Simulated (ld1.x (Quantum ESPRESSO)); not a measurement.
# Pseudopotential generation for Ho: PAW, LDA (PW92)

Aim: build the potential from the settings below, then test how well it stands in for the atom: other configurations, scattering, ghost states and the plane-wave cutoff that it needs.

Program: ld1.x (Quantum ESPRESSO) 7.5. Reference atom: LDA (PW92), scalar-relativistic, spherical and spin-unpolarised. All values are calculated.

**1. The atom and the settings**

Typed settings, in words:

```json
{"element": "holmium (Ho, Z = 67)", "type": "PAW", "frozen core": "[Kr] 4d10", "valence charge": "21", "reference configuration": "4f10 5s2 5p6 5d1 6s2 6p0", "partial waves": "5s (bound): rcut 1.60, rcutus 1.85 bohr; 6s (bound): rcut 1.60, rcutus 1.85 bohr; 5p (bound): rcut 1.95, rcutus 2.15 bohr; 6p (bound, empty): rcut 1.95, rcutus 2.15 bohr; 5d (bound): rcut 3.05, rcutus 3.75 bohr; 5d channel at 0.6 Ry: rcut 3.05, rcutus 3.75 bohr; 4f (bound): rcut 1.25, rcutus 1.45 bohr; 4f channel at -0.2 Ry: rcut 1.25, rcutus 1.45 bohr", "local potential": "all-electron potential smoothed inside 2.25 bohr (lloc = -1)", "core correction": "Bessel-smoothed model core, default radius (core density twice the valence density)", "augmentation charge": "BESSEL, radius 1.00 bohr"}
```

The outer shells as boxes (Hund's rule for the drawing; the calculation is spin-unpolarised):

```
[Kr] core
4d [↑↓][↑↓][↑↓][↑↓][↑↓]
4f [↑↓][↑↓][↑↓][↑ ][↑ ][↑ ][↑ ]
5s [↑↓]
5p [↑↓][↑↓][↑↓]
5d [↑ ][  ][  ][  ][  ]
6s [↑↓]
6p [  ][  ][  ]
```

The nodes and maxima of the atom's own shells, from an earlier all-electron run, set the scale for the radii.

All-electron outer shells of the reference configuration (LDA (PW92), scalar-relativistic, ld1.x):

| shell | level (eV) | outermost node (bohr) | outermost maximum (bohr) |
| --- | --- | --- | --- |
| 4p | -309.75 | 0.27 | 0.51 |
| 4d | -166.15 | 0.25 | 0.52 |
| 5s | -54.54 | 0.61 | 1.13 |
| 5p | -29.25 | 0.66 | 1.28 |
| 4f | -9.56 | – | 0.52 |
| 6s | -4.48 | 1.52 | 3.18 |
| 5d | -2.36 | 0.74 | 1.91 |
| 6p | -1.39 | 1.83 | 4.46 |

**2. The generation run**

Contents of Ho.in:

```
 &input
   title='Ho', zed=67., rel=1, dft='PW', iswitch=3,
   config='[Xe] 4f10 5d1 6s2 6p0',
   nld=4, rlderiv=4.05, eminld=-6.0, emaxld=5.0, deld=0.02
 /
 &inputp
   pseudotype=3, lpaw=.true., tm=.true., lloc=-1, rcloc=2.25,
   nlcc=.true., new_core_ps=.true.,
   which_augfun='BESSEL', rmatch_augfun=1.00,
   file_pseudopw='Ho.UPF', file_wfcaegen='ae.wfc', file_wfcncgen='nc.wfc', file_beta='beta', file_chi='chi', file_wfcusgen='us.wfc'
 /
8
5S  1  0   2.00   0.00  1.60  1.85  0.0
6S  2  0   2.00   0.00  1.60  1.85  0.0
5P  2  1   6.00   0.00  1.95  2.15  0.0
6P  3  1   0.00   0.00  1.95  2.15  0.0
5D  3  2   1.00   0.00  3.05  3.75  0.0
5D  3  2   0.00   0.60  3.05  3.75  0.0
4F  4  3  10.00   0.00  1.25  1.45  0.0
4F  4  3   0.00  -0.20  1.25  1.45  0.0
 &test
   configts(1)='4f10 5s2 5p6 5d1 6s2 6p0'
 /
```

On the command line:

```
ld1.x < Ho.in > Ho.out
```

What the program wrote to Ho.out (without the banner and most projector matrices):

```text
     Program LD1 v.7.5
     --------------------------- All-electron run ----------------------------

     Ho
     scalar relativistic calculation

     atomic number is 67.00
     dft =PW   lsd =0 sic =0 latt =0  beta=0.20 tr2=1.0E-14
     Exchange-correlation= PW
                           (   1   4   0   0   0   0   0)
     mesh =1265 r(mesh) =  99.01857 a.u. xmin = -7.00 dx = 0.01250
     1 Ry =  13.60569312 eV, c = 137.03599908

     n l     nl                  e(Ry)          e(Ha)          e(eV)
     1 0     1S 1( 2.00)     -4076.0135     -2038.0068    -55456.9892
     2 0     2S 1( 2.00)      -682.2970      -341.1485     -9283.1234
     2 1     2P 1( 6.00)      -604.7441      -302.3721     -8227.9628
     3 0     3S 1( 2.00)      -152.8064       -76.4032     -2079.0371
     3 1     3P 1( 6.00)      -129.1107       -64.5554     -1756.6407
     4 0     4S 1( 2.00)       -30.5776       -15.2888      -416.0295
     4 1     4P 1( 6.00)       -22.7659       -11.3830      -309.7461
     3 2     3D 1(10.00)       -98.9859       -49.4930     -1346.7718
     5 0     5S 1( 2.00)        -4.0089        -2.0045       -54.5443
     5 1     5P 1( 6.00)        -2.1497        -1.0748       -29.2478
     4 2     4D 1(10.00)       -12.2121        -6.1061      -166.1546
     4 3     4F 1(10.00)        -0.7023        -0.3512        -9.5555
     5 2     5D 1( 1.00)        -0.1738        -0.0869        -2.3651
     6 0     6S 1( 2.00)        -0.3294        -0.1647        -4.4816
     6 1     6P 1( 0.00)        -0.1021        -0.0510        -1.3887

     final scf error:  5.8E-15 reached in  29 iterations

     Etot =  -25216.197515 Ry,  -12608.098757 Ha, -343083.845113 eV

     Ekin =   27267.729693 Ry,   13633.864846 Ha,  370996.362362 eV
     Encl =  -61783.933011 Ry,  -30891.966506 Ha, -840613.232483 eV
     Eh   =    9823.566635 Ry,    4911.783317 Ha,  133656.433005 eV
     Exc  =    -523.560831 Ry,    -261.780415 Ha,   -7123.407997 eV

     normalization and overlap integrals

     s(1S/1S) =  1.000000  <r> =   0.0208  <r2> =    0.0006  r(max) =   0.0132
     s(2S/2S) =  1.000000  <r> =   0.0881  <r2> =    0.0092  r(max) =   0.0749
     s(2P/2P) =  1.000000  <r> =   0.0781  <r2> =    0.0074  r(max) =   0.0605
     s(3S/3S) =  1.000000  <r> =   0.2301  <r2> =    0.0605  r(max) =   0.2113
     s(3P/3P) =  1.000000  <r> =   0.2291  <r2> =    0.0608  r(max) =   0.2086
     s(4S/4S) =  1.000000  <r> =   0.5186  <r2> =    0.3037  r(max) =   0.4821
     s(4P/4P) =  1.000000  <r> =   0.5496  <r2> =    0.3437  r(max) =   0.5068
     s(3D/3D) =  1.000000  <r> =   0.2080  <r2> =    0.0508  r(max) =   0.1687
     s(5S/5S) =  1.000000  <r> =   1.2577  <r2> =    1.7815  r(max) =   1.1278
     s(5P/5P) =  1.000000  <r> =   1.4852  <r2> =    2.5128  r(max) =   1.2780
     s(4D/4D) =  1.000000  <r> =   0.5947  <r2> =    0.4106  r(max) =   0.5196
     s(4F/4F) =  1.000000  <r> =   0.7960  <r2> =    0.8395  r(max) =   0.5196
     s(5D/5D) =  1.000000  <r> =   2.8275  <r2> =   10.0173  r(max) =   1.9066
     s(6S/6S) =  1.000000  <r> =   3.7981  <r2> =   16.4332  r(max) =   3.1829
     s(6P/6P) =  1.000000  <r> =   5.4310  <r2> =   34.0812  r(max) =   4.4607

     ------------------------ End of All-electron run ------------------------

     --------------------- Generating PAW atomic setup --------------------

      Generating local potential from pseudized AE potential:
      Matching radius rcloc =   2.2500

      Local pseudo, rcloc= 2.271 Estimated cut-off energy=     4.82 Ry

      Computing core charge for nlcc:

       r > 0.73 : true rho core
      Core charge pseudized with two Bessel functions
      Integrated core pseudo-charge :  27.13
      Wfc-us  5S rcutus= 1.859  Estimated cut-off energy=    15.58 Ry
      Wfc-us  6S rcutus= 1.859  Estimated cut-off energy=    30.55 Ry
      Wfc-us  5P rcutus= 2.160  Estimated cut-off energy=    18.00 Ry
      Wfc-us  6P rcutus= 2.160  Estimated cut-off energy=    32.25 Ry
      Wfc-us  5D rcutus= 3.745  Estimated cut-off energy=     8.29 Ry
      Wfc-us  5D rcutus= 3.745  Estimated cut-off energy=    15.41 Ry
      Wfc-us  4F rcutus= 1.448  Estimated cut-off energy=    76.45 Ry
      Wfc-us  4F rcutus= 1.448  Estimated cut-off energy=    91.19 Ry

     Required augmentation: BESSEL   radius:    1.000000
     Suggested rho cutoff for augmentation: 152.20 Ry

     Estimated PAW energy = -812.835397 Ryd

     The PAW screened D coefficients
     3.70058     1.42244     0.00000     0.00000     0.00000     0.00000
     0.00000     0.00000
     1.42244     0.47574     0.00000     0.00000     0.00000     0.00000
     0.00000     0.00000
     0.00000     0.00000    -0.29351     0.10495     0.00000     0.00000
     0.00000     0.00000
     0.00000     0.00000     0.10495    -0.00035     0.00000     0.00000
     0.00000     0.00000
     0.00000     0.00000     0.00000     0.00000    -0.15877     0.08708
     0.00000     0.00000
     0.00000     0.00000     0.00000     0.00000     0.08708    -0.47142
     0.00000     0.00000
     0.00000     0.00000     0.00000     0.00000     0.00000     0.00000
    -3.31830    -1.62984
     0.00000     0.00000     0.00000     0.00000     0.00000     0.00000
    -1.62984    -0.81010

     The PAW descreened D coefficients (US)
    -4.42354    -1.57500     0.00000     0.00000     0.00000     0.00000
     0.00000     0.00000
    -1.57500    -0.65188     0.00000     0.00000     0.00000     0.00000
     0.00000     0.00000
     0.00000     0.00000    -0.52346    -1.06950     0.00000     0.00000
     0.00000     0.00000
     0.00000     0.00000    -1.06950    -0.61226     0.00000     0.00000
     0.00000     0.00000
     0.00000     0.00000     0.00000     0.00000     7.38574    -2.52358
     0.00000     0.00000
     0.00000     0.00000     0.00000     0.00000    -2.52358   -13.15644
     0.00000     0.00000
     0.00000     0.00000     0.00000     0.00000     0.00000     0.00000
     3.15298     1.86323
     0.00000     0.00000     0.00000     0.00000     0.00000     0.00000
     1.86323     1.08701

     ------------------- End of pseudopotential generation -------------------

     [... the all-electron block is printed once more ...]


     Computing logarithmic derivative in   4.06160
     Computing logarithmic derivative in   4.06160
     Computing the partial wave expansion
     R is outside the sphere for l=    0 j= 0.00
     R is outside the sphere for l=    0 j= 0.00
     R is outside the sphere for l=    1 j= 0.00
     R is outside the sphere for l=    1 j= 0.00
     R is outside the sphere for l=    2 j= 0.00
     R is outside the sphere for l=    2 j= 0.00
     R is outside the sphere for l=    3 j= 0.00
     R is outside the sphere for l=    3 j= 0.00

     ---------------------- Testing the pseudopotential ----------------------

     Ho
     scalar relativistic calculation

     atomic number is 67.00   valence charge is 21.00
     dft = SLA  PW   NOGX NOGC   lsd =0 sic =0 latt =0  beta=0.20 tr2=1.0E-14
     mesh =1265 r(mesh) =  99.01857 xmin = -7.00 dx = 0.01250

     n l     nl             e AE (Ry)        e PS (Ry)    De AE-PS (Ry)
     4 3     4F   1(10.00)       -0.70232       -0.70216       -0.00016
     1 0     5S   1( 2.00)       -4.00893       -4.00907        0.00013
     2 1     5P   1( 6.00)       -2.14967       -2.14970        0.00003
     3 2     5D   1( 1.00)       -0.17383       -0.17327       -0.00056
     2 0     6S   1( 2.00)       -0.32939       -0.32945        0.00006
     3 1     6P   1( 0.00)       -0.10207       -0.10212        0.00005

     eps = 1.7E-15  iter = 18

     Etot =  -25216.197515 Ry,  -12608.098757 Ha, -343083.845113 eV
     Etotps =  -812.835391 Ry,    -406.417695 Ha,  -11059.188886 eV

     Ekin =     633.078937 Ry,     316.539468 Ha,    8613.477733 eV
     Encl =   -1241.530198 Ry,    -620.765099 Ha,  -16891.878883 eV
     Ehrt =     319.176503 Ry,     159.588252 Ha,    4342.617556 eV
     Ecxc =    -523.560632 Ry,    -261.780316 Ha,   -7123.405291 eV
     (Ecc =    -107.399137 Ry,     -53.699568 Ha,   -1461.239696 eV)

     ---------------------- End of pseudopotential test ----------------------
```

It took 2.6 s on 1 thread of AMD EPYC 9R45, shared host. (Generation and the later configuration tests together.)

Partial waves on a coarse radial grid (AE all-electron, PS pseudo):

| r (bohr) | 6p AE | 6p PS |
| --- | --- | --- |
| 0.188 | -0.0691 | -0.0282 |
| 0.375 | 0.0999 | -0.1014 |
| 0.562 | 0.0599 | -0.1914 |
| 0.750 | -0.0728 | -0.2655 |
| 0.938 | -0.1648 | -0.2982 |
| 1.125 | -0.1931 | -0.2817 |
| 1.312 | -0.1726 | -0.2253 |
| 1.500 | -0.1218 | -0.1465 |
| 1.688 | -0.0557 | -0.0632 |
| 1.875 | 0.0153 | 0.0144 |
| 2.062 | 0.0856 | 0.0856 |
| 2.250 | 0.1519 | 0.1519 |
| 2.438 | 0.2121 | 0.2121 |
| 2.625 | 0.2651 | 0.2651 |
| 2.812 | 0.3112 | 0.3112 |
| 3.000 | 0.3506 | 0.3506 |
| 3.188 | 0.3835 | 0.3835 |
| 3.375 | 0.4101 | 0.4101 |
| 3.562 | 0.4313 | 0.4313 |
| 3.750 | 0.4474 | 0.4474 |
| 3.938 | 0.4590 | 0.4590 |
| 4.125 | 0.4664 | 0.4664 |
| 4.312 | 0.4702 | 0.4702 |
| 4.500 | 0.4708 | 0.4708 |
| 4.688 | 0.4686 | 0.4686 |
| 4.875 | 0.4640 | 0.4640 |

**3. Testing the new file in other configurations**

Contents of Ho.test.in:

```
 &input
   title='Ho', zed=67., rel=1, dft='PW', iswitch=2,
   config='[Xe] 4f10 5d1 6s2 6p0'
 /
 &test
   file_pseudo='Ho.UPF', nconf=10,
   configts(1)='4f10 5s2 5p6 5d1 6s2 6p0',
   configts(2)='4f11 5s2 5p6 5d0 6s2 6p0',
   configts(3)='4f11 5s2 5p6 5d0 6s1 6p0',
   configts(4)='4f11 5s2 5p6 5d0 6s0 6p0',
   configts(5)='4f11 5s2 5p6 5d0 6s1.5 6p0',
   configts(6)='4f10 5s2 5p6 5d1 6s1 6p0',
   configts(7)='4f12 5s2 5p6 5d0 6s0 6p0',
   configts(8)='4f10 5s2 5p6 5d0 6s0 6p0',
   configts(9)='4f10 5s2 5p6 5d1 6s2 6p0', lsdts(9)=1,
   configts(10)='4f11 5s2 5p6 5d0 6s2 6p0', lsdts(10)=1
 /
```

On the command line:

```
ld1.x < Ho.test.in > Ho.test.out
```

Ho.test.out, the pseudopotential blocks:

```text
     ---------------------- Testing the pseudopotential ----------------------

     Ho
     scalar relativistic calculation

     atomic number is 67.00   valence charge is 21.00
     dft =SLA  PW   NOGX NOGC   lsd =0 sic =0 latt =0  beta=0.20 tr2=1.0E-14
     mesh =1265 r(mesh) =  99.01857 xmin = -7.00 dx = 0.01250

     n l     nl             e AE (Ry)        e PS (Ry)    De AE-PS (Ry)
     4 3     4F   1(10.00)       -0.70232       -0.70216       -0.00016
     1 0     5S   1( 2.00)       -4.00893       -4.00907        0.00013
     2 1     5P   1( 6.00)       -2.14967       -2.14970        0.00003
     3 2     5D   1( 1.00)       -0.17383       -0.17327       -0.00056
     2 0     6S   1( 2.00)       -0.32939       -0.32945        0.00006
     3 1     6P   1( 0.00)       -0.10207       -0.10212        0.00005

     eps = 1.7E-15  iter = 18

     Etot =  -25216.197515 Ry,  -12608.098757 Ha, -343083.845113 eV
     Etotps =  -812.835391 Ry,    -406.417695 Ha,  -11059.188884 eV

     Ekin =     633.078937 Ry,     316.539469 Ha,    8613.477743 eV
     Encl =   -1241.530199 Ry,    -620.765100 Ha,  -16891.878893 eV
     Ehrt =     319.176503 Ry,     159.588252 Ha,    4342.617557 eV
     Ecxc =    -523.560632 Ry,    -261.780316 Ha,   -7123.405291 eV
     (Ecc =    -107.399137 Ry,     -53.699568 Ha,   -1461.239696 eV)

     ---------------------- End of pseudopotential test ----------------------
```

9 tests gave no usable energy difference (4f11 5s2 5p6 5d0 6s2 6p0; 4f11 5s2 5p6 5d0 6s1 6p0; 4f11 5s2 5p6 5d0 6s0 6p0; 4f11 5s2 5p6 5d0 6s1.5 6p0; others); the test run stopped with "negative rho".

**4. Scattering by logarithmic derivatives**

Taken from the files of the generation run. The phase is arctan(r·u′/u) with u = r·R, unwrapped, with energies in Ry. A pole is an energy at which the radial function vanishes at the test radius. The pseudo phase is shifted by a multiple of π to meet the all-electron one at the reference energy. Levels narrower than the energy grid can be missing from the poles. Left out: s, p, d, where the overlap operator is not positive , so their phases aren't trusted. The last column is the largest difference on the grid between −1 and +1 Ry.

| channel | radius (bohr) | reference (Ry) | poles AE | poles PS | window around the reference with phases within 0.05 rad (Ry) | largest difference near zero (rad) |
| --- | --- | --- | --- | --- | --- | --- |
| f | 4.06 | -0.70 | -0.71, 1.75, 4.62 | -0.71, 1.75, 4.70 | below 2.9 | 0.000 |

Phases (rad) along the scan:

| E (Ry) | f AE | f PS |
| --- | --- | --- |
| -6.00 | 1.473 | 1.473 |
| -5.48 | 1.469 | 1.469 |
| -4.96 | 1.464 | 1.464 |
| -4.44 | 1.458 | 1.458 |
| -3.92 | 1.452 | 1.452 |
| -3.40 | 1.444 | 1.444 |
| -2.88 | 1.434 | 1.434 |
| -2.36 | 1.422 | 1.422 |
| -1.84 | 1.405 | 1.405 |
| -1.32 | 1.382 | 1.382 |
| -0.80 | 1.341 | 1.341 |
| -0.28 | -1.857 | -1.857 |
| 0.24 | -2.027 | -2.027 |
| 0.76 | -3.168 | -3.168 |
| 1.28 | -4.513 | -4.512 |
| 1.80 | -4.728 | -4.727 |
| 2.32 | -4.877 | -4.875 |
| 2.84 | -5.401 | -5.365 |
| 3.36 | -7.511 | -7.488 |
| 3.88 | -7.749 | -7.741 |
| 4.40 | -7.829 | -7.823 |
| 4.92 | -7.884 | -7.875 |

**5. Cutoff and ghost test in a Bessel basis**

A separate test, outside the generator: the pseudo-atom's Hamiltonian at the reference potential is diagonalised in spherical Bessel functions j_l(qr) that vanish at 20 bohr, with q² up to the cutoff.

No cutoffs are read. The overlap operator is not positive in s, p, d (lowest eigenvalue -60.783), so the test is not defined there. The ghost test is not conclusive.

**6. What came out**

| quantity | value |
| --- | --- |
| cutoffs | not determined |
| bound ghosts | not determined |
| configuration tests | no usable energy difference |
| largest phase difference near zero energy, channels read | 0.000 rad |
| lowest eigenvalue of the overlap (Bessel basis) | -60.783 (d) |

What this shows: The overlap operator is not positive definite in s, p, d, so a plane-wave run would break down once the basis is large enough. The test run broke off, so later configurations gave nothing; no test gave an energy difference. No cutoffs are read. Ghosts could not be judged. Near zero energy the phases of the channels with partial waves that could be evaluated agree within 0.001 rad. All of this concerns the isolated atom, not yet a solid.
